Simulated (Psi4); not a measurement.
# singlet CaH+ at 6 levels

We compute a comparison of 6 runs (HF/def2-TZVPP, BHLYP/def2-TZVPP, BLYP/def2-TZVPP, CAM-B3LYP/def2-TZVPP, wB97M-V/def2-TZVPP, wB97X/def2-TZVPP) of singlet CaH+. 

Program for the calculation: Psi4 1.11.

### Step 1. Starting point

CaH+ has 2 atoms, charge +1, and is taken as a singlet. SMILES of the parent species: `[CaH]`. The shape is that of a PBE0-D4/def2-TZVP optimisation. That shape belongs to the parent species and isn't relaxed for this state.

Bond lengths: Ca1–H2 1.990 Å.

### Step 2. Energy and gradient at HF/def2-TZVPP (run 1)

cah.json reads:

```json
{
  "schema_name": "qcschema_input",
  "schema_version": 1,
  "molecule": {
    "schema_name": "qcschema_molecule",
    "schema_version": 2,
    "symbols": ["Ca", "H"],
    "geometry": [0.0, 0.0, 0.03787011, 0.0, 0.0, 3.79804715],
    "molecular_charge": 1,
    "molecular_multiplicity": 1,
    "fix_symmetry": "c1"
  },
  "driver": "gradient",
  "model": {
    "method": "hf",
    "basis": "def2-TZVPP"
  },
  "keywords": {
    "puream": true,
    "e_convergence": 1e-09,
    "d_convergence": 1e-08,
    "scf_type": "pk",
    "scf_properties": ["MAYER_INDICES", "WIBERG_LOWDIN_INDICES", "MULLIKEN_CHARGES"]
  }
}
```

Run with:

```console
psi4 --qcschema cah.json -n 1 --memory 2200MB
```

stdout:

```text
[...]
  Running in c1 symmetry.
[...]
  Nuclear repulsion =    5.318898495268723
[...]
  Multiplicity = 1
[...]
  Nalpha       = 10
  Nbeta        = 10
[...]
    Number of basis functions: 50
[...]
   @RHF iter   1:  -677.07165370647874   -2.50987e-01   3.18706e-03 ADIIS/DIIS
[...]
   @RHF iter  10:  -677.10159312993892   -5.45697e-12   3.55161e-09 DIIS
[...]
    Orbital Energies [Eh]
    ---------------------
    Doubly Occupied:
       1A   -149.592469     2A    -17.046979     3A    -13.855553
       4A    -13.854976     5A    -13.854976     6A     -2.467496
       7A     -1.570699     8A     -1.570699     9A     -1.562104
      10A     -0.515160
[...]
  @RHF Final Energy:  -677.10159312993892
   => Energetics <=
    Nuclear Repulsion Energy =              5.3188984952687228
    One-Electron Energy =                -933.0587609857498137
    Two-Electron Energy =                 250.6382693605421537
    Total Energy =                       -677.1015931299389194
[...]
 Multipole Moments:
 ------------------------------------------------------------------------------------
     Multipole            Electronic (a.u.)      Nuclear  (a.u.)        Total (a.u.)
 ------------------------------------------------------------------------------------
 L = 1.  Multiply by 2.5417464519 to convert [e a0] to [Debye]
 Dipole X            :          0.0000000            0.0000000            0.0000000
 Dipole Y            :          0.0000000            0.0000000            0.0000000
 Dipole Z            :         -4.2098730            1.8177605           -2.3921125
 Magnitude           :                                                    2.3921125
[...]
  Mulliken Charges: (a.u.)
   Center  Symbol    Alpha    Beta     Spin     Total
       1    CA     9.36200  9.36200  0.00000  1.27601
       2     H     0.63800  0.63800  0.00000 -0.27601
   Total alpha = 10.00000, Total beta = 10.00000, Total charge =  1.00000
  Mayer Bond Indices:
[...]
  -Total Gradient:
     Atom            X                  Y                   Z
    ------   -----------------  -----------------  -----------------
       1       -0.000000000000    -0.000000000000    -0.008234409025
       2        0.000000000000     0.000000000000     0.008234409026
[...]
```

The result, in JSON:

```text
{
 "driver": "gradient",
 "model": {
  "method": "hf",
  "basis": "def2-TZVPP"
 },
 "success": true,
 "return_result": [-1.3069254730409812e-17, -5.291096760061184e-17, -0.008234409025033487, 1.306925473048929e-17, 5.2910967600368084e-17, 0.008234409025788217],
 "properties": {
  "calcinfo_nbasis": 50,
  "calcinfo_nmo": 50,
  "calcinfo_nalpha": 10,
  "calcinfo_nbeta": 10,
  "calcinfo_natom": 2,
  "nuclear_repulsion_energy": 5.318898495268723,
  "return_energy": -677.1015931299389,
  "return_gradient": [-1.3069254730409812e-17, -5.291096760061184e-17, -0.008234409025033487, 1.306925473048929e-17, 5.2910967600368084e-17, 0.008234409025788217],
  "scf_one_electron_energy": -933.0587609857498,
  "scf_two_electron_energy": 250.63826936054215,
  "scf_dipole_moment": [1.4168256209811304e-15, 2.68603272753873e-15, -2.3921124653136343],
  "scf_total_energy": -677.1015931299389,
  "scf_total_gradient": [-1.3069254730409812e-17, -5.291096760061184e-17, -0.008234409025033487, 1.306925473048929e-17, 5.2910967600368084e-17, 0.008234409025788217],
  "scf_iterations": 10
 }
}
```

Run time: 6.3 s. Hardware: 1 thread of Intel Xeon at 2.50GHz (Skylake/Cascade Lake), shared host; peak memory 0.22 GiB.

### Step 3. Energy and gradient at BHLYP/def2-TZVPP (run 2)

cah.inp reads:

```
memory 2200 MB

molecule {
  1 1
  Ca     0.000000     0.000000     0.020040
  H      0.000000     0.000000     2.009840
  symmetry c1
  no_reorient
  no_com
}

set basis def2-TZVPP
set puream true
set e_convergence 1e-09
set d_convergence 1e-08
set scf_type pk
set dft_radial_points 99
set dft_spherical_points 590

result, w = gradient('bhhlyp', return_wfn=True)
print_variables()
```

Run with:

```console
psi4 cah.inp cah.out -n 1
```

cah.out:

```text
[...]
  Running in c1 symmetry.
[...]
  Nuclear repulsion =    5.318898488993868
[...]
  Multiplicity = 1
[...]
  Nalpha       = 10
  Nbeta        = 10
[...]
    Number of basis functions: 50
[...]
   @RKS iter   1:  -677.88583601763798   -1.16492e-01   3.77272e-03 ADIIS/DIIS
[...]
   @RKS iter   9:  -677.92713322272948   -5.91172e-12   6.72977e-09 DIIS
[...]
    Orbital Energies [Eh]
    ---------------------
    Doubly Occupied:
       1A   -147.155427     2A    -16.204788     3A    -13.214380
       4A    -13.214326     5A    -13.214326     6A     -2.216903
       7A     -1.428895     8A     -1.428895     9A     -1.419157
      10A     -0.463097
[...]
  @RKS Final Energy:  -677.92713322272948
   => Energetics <=
    Nuclear Repulsion Energy =              5.3188984889938684
    One-Electron Energy =                -933.3441746194480402
    Two-Electron Energy =                 268.6611062622220629
    DFT Exchange-Correlation Energy =     -18.5629633544974695
    Empirical Dispersion Energy =           0.0000000000000000
    VV10 Nonlocal Energy =                  0.0000000000000000
    Total Energy =                       -677.9271332227294806
[...]
 Multipole Moments:
 ------------------------------------------------------------------------------------
     Multipole            Electronic (a.u.)      Nuclear  (a.u.)        Total (a.u.)
 ------------------------------------------------------------------------------------
 L = 1.  Multiply by 2.5417464519 to convert [e a0] to [Debye]
 Dipole X            :         -0.0000000            0.0000000           -0.0000000
 Dipole Y            :          0.0000000            0.0000000            0.0000000
 Dipole Z            :         -6.5150403            4.5554494           -1.9595909
 Magnitude           :                                                    1.9595909
[...]
  -Total Gradient:
     Atom            X                  Y                   Z
    ------   -----------------  -----------------  -----------------
       1       -0.000000000000    -0.000000000000    -0.013973456488
       2       -0.000000000000     0.000000000000     0.013973521231
[...]
```

Run time: 9 s. Hardware: 1 thread of Intel Xeon at 2.50GHz (Skylake/Cascade Lake), shared host; peak memory 0.39 GiB.

Runs 3 to 4 aren't shown in full; the table further down has their settings and results.

### Step 4. The energy at wB97M-V/def2-TZVPP (run 5)

cah.xyz reads:

```xyz
2
CaH
Ca     0.000000     0.000000     0.020040
H      0.000000     0.000000     2.009840
```

run.py reads:

```python
import psi4

psi4.set_memory(2200000000)
psi4.set_num_threads(1)
psi4.core.set_output_file('output.dat', False)

with open('cah.xyz') as f:
    atoms = ''.join(f.readlines()[2:])
molecule = psi4.geometry('1 1\n' + atoms + 'symmetry c1')

psi4.set_options({
    'puream': True,
    'e_convergence': 1e-09,
    'd_convergence': 1e-08,
    'scf_type': 'pk',
    'dft_radial_points': 99,
    'dft_spherical_points': 590,
})

e, wfn = psi4.energy("wb97m-v/def2-TZVPP", return_wfn=True)
print(f'total energy {e:.8f} hartree = {e * 27.211386:.5f} eV')
for k, v in sorted(psi4.core.scalar_variables().items()):
    print(f'{k:45s} {v:18.10f}')
```

Run with:

```console
python run.py
```

output.dat:

```text
[...]
  Running in c1 symmetry.
[...]
  Nuclear repulsion =    5.318898488993868
[...]
  Multiplicity = 1
[...]
  Nalpha       = 10
  Nbeta        = 10
[...]
    Number of basis functions: 50
[...]
   @RKS iter   1:  -677.84026351087323   -1.72941e-01   3.82805e-03 ADIIS/DIIS
[...]
   @RKS iter  10:  -677.88468304756759   -4.99085e-11   5.93026e-09 DIIS
[...]
    Orbital Energies [Eh]
    ---------------------
    Doubly Occupied:
       1A   -146.026220     2A    -15.880447     3A    -12.945659
       4A    -12.945659     5A    -12.945560     6A     -2.179954
       7A     -1.439442     8A     -1.439442     9A     -1.429750
      10A     -0.504154
[...]
  @RKS Final Energy:  -677.88468304756759
   => Energetics <=
    Nuclear Repulsion Energy =              5.3188984889938684
    One-Electron Energy =                -933.2950886328944762
    Two-Electron Energy =                 278.2743064986688069
    DFT Exchange-Correlation Energy =     -28.2690849255450338
    Empirical Dispersion Energy =           0.0000000000000000
    VV10 Nonlocal Energy =                  0.0862855232093607
    Total Energy =                       -677.8846830475674778
[...]
 Multipole Moments:
 ------------------------------------------------------------------------------------
     Multipole            Electronic (a.u.)      Nuclear  (a.u.)        Total (a.u.)
 ------------------------------------------------------------------------------------
 L = 1.  Multiply by 2.5417464519 to convert [e a0] to [Debye]
 Dipole X            :         -0.0000000            0.0000000           -0.0000000
 Dipole Y            :          0.0000000            0.0000000            0.0000000
 Dipole Z            :         -3.8925029            1.8177606           -2.0747424
 Magnitude           :                                                    2.0747424
[...]
```

The script printed:

```text
total energy -677.88468305 hartree = -18446.18177 eV
CURRENT ENERGY                                   -677.8846830476
CURRENT REFERENCE ENERGY                         -677.8846830476
DD SOLVATION ENERGY                                 0.0000000000
DFT FUNCTIONAL TOTAL ENERGY                      -677.8846830476
DFT TOTAL ENERGY                                 -677.8846830476
DFT VV10 ENERGY                                     0.0862855232
DFT XC ENERGY                                     -28.2690849255
GRID ELECTRONS ALPHA                               10.0000000409
GRID ELECTRONS BETA                                10.0000000409
GRID ELECTRONS TOTAL                               20.0000000817
NUCLEAR REPULSION ENERGY                            5.3188984890
ONE-ELECTRON ENERGY                              -933.2950886329
PCM POLARIZATION ENERGY                             0.0000000000
PE ENERGY                                           0.0000000000
SCF ITERATION ENERGY                             -677.8846830476
SCF ITERATIONS                                     10.0000000000
SCF TOTAL ENERGY                                 -677.8846830476
TWO-ELECTRON ENERGY                               278.2743064987
XC GRID RADIAL POINTS                              99.0000000000
XC GRID SPHERICAL POINTS                          590.0000000000
XC GRID TOTAL POINTS                           110874.0000000000
```

Wall time 29 s (1 thread of Intel Xeon at 2.50GHz (Skylake/Cascade Lake), shared host); peak memory 0.61 GiB.

### Step 5. The energy at wB97X/def2-TZVPP (run 6)

cah.xyz is that of step 4.

calc.py reads:

```python
import psi4

psi4.set_memory('2200 MB')
psi4.set_num_threads(1)
psi4.set_output_file('psi4.out', False)

with open('cah.xyz') as f:
    atoms = ''.join(f.readlines()[2:])
geom = psi4.geometry('1 1\n' + atoms + 'symmetry c1')

psi4.set_options({
    'basis': 'def2-TZVPP',
    'puream': True,
    'e_convergence': 1e-09,
    'd_convergence': 1e-08,
    'scf_type': 'pk',
    'dft_radial_points': 99,
    'dft_spherical_points': 590,
})

e_tot, wfn = psi4.energy("wb97x", return_wfn=True)
psi4.oeprop(wfn, "MAYER_INDICES", "WIBERG_LOWDIN_INDICES", "DIPOLE")
print('E =', round(e_tot, 9))
```

Run with:

```console
python calc.py
```

psi4.out:

```text
[...]
  Running in c1 symmetry.
[...]
  Nuclear repulsion =    5.318898488993868
[...]
  Multiplicity = 1
[...]
  Nalpha       = 10
  Nbeta        = 10
[...]
    Number of basis functions: 50
[...]
   @RKS iter   1:  -677.88350018256449   -1.99321e-01   3.78877e-03 ADIIS/DIIS
[...]
   @RKS iter  11:  -677.92376954246288   -1.13687e-12   1.15727e-09 DIIS
[...]
    Orbital Energies [Eh]
    ---------------------
    Doubly Occupied:
       1A   -145.567238     2A    -15.748538     3A    -12.880900
       4A    -12.880900     5A    -12.880265     6A     -2.172216
       7A     -1.441425     8A     -1.441425     9A     -1.431306
      10A     -0.506392
[...]
  @RKS Final Energy:  -677.92376954246288
   => Energetics <=
    Nuclear Repulsion Energy =              5.3188984889938684
    One-Electron Energy =                -933.4736382358448736
    Two-Electron Energy =                 278.2160170073654513
    DFT Exchange-Correlation Energy =     -27.9850468029773261
    Empirical Dispersion Energy =           0.0000000000000000
    VV10 Nonlocal Energy =                  0.0000000000000000
    Total Energy =                       -677.9237695424627645
[...]
 Multipole Moments:
 ------------------------------------------------------------------------------------
     Multipole            Electronic (a.u.)      Nuclear  (a.u.)        Total (a.u.)
 ------------------------------------------------------------------------------------
 L = 1.  Multiply by 2.5417464519 to convert [e a0] to [Debye]
 Dipole X            :         -0.0000000            0.0000000           -0.0000000
 Dipole Y            :          0.0000000            0.0000000            0.0000000
 Dipole Z            :         -4.0293988            1.8177606           -2.2116382
 Magnitude           :                                                    2.2116382
[...]
```

On the terminal:

```text
E = -677.923769542
```

It took 11 s on 1 thread of Intel Xeon at 2.50GHz (Skylake/Cascade Lake), shared host; peak memory 0.38 GiB.

### Step 6. The series

| run | level | integration grid | task | energy (Eh) | HOMO energy (eV) | LUMO energy (eV) | HOMO–LUMO gap (eV) | wall time |
| --- | --- | --- | --- | --- | --- | --- | --- | --- |
| 1 | HF/def2-TZVPP | – | gradient | -677.101593 | -14.02 | -5.24 | 8.78 | 6.3 s |
| 2 | BHLYP/def2-TZVPP | 99 radial × 590 angular | gradient | -677.927133 | -12.60 | -6.83 | 5.77 | 9 s |
| 3 | BLYP/def2-TZVPP | 99 radial × 590 angular | energy | -677.923977 | -10.63 | -8.13 | 2.51 | 7.5 s |
| 4 | CAM-B3LYP/def2-TZVPP | 99 radial × 590 angular | energy | -677.943339 | -12.97 | -6.62 | 6.34 | 10 s |
| 5 | wB97M-V/def2-TZVPP | 99 radial × 590 angular | energy | -677.884683 | -13.72 | -5.97 | 7.75 | 29 s |
| 6 | wB97X/def2-TZVPP | 99 radial × 590 angular | energy | -677.923770 | -13.78 | -5.08 | 8.70 | 11 s |

### Step 7. Outcome

```
            quantity          value
 run 6: total energy  -677.92377 Eh
  run 6: HOMO energy      -13.78 eV
  run 6: LUMO energy       -5.08 eV
run 6: HOMO–LUMO gap        8.70 eV
```

In words: The HOMO–LUMO gap runs from 2.51 eV (BLYP/def2-TZVPP) to 8.78 eV (HF/def2-TZVPP). Exact exchange widens orbital gaps. Totals of different functionals can't be ranked against each other. All runs together took 73 s, the longest 29 s.
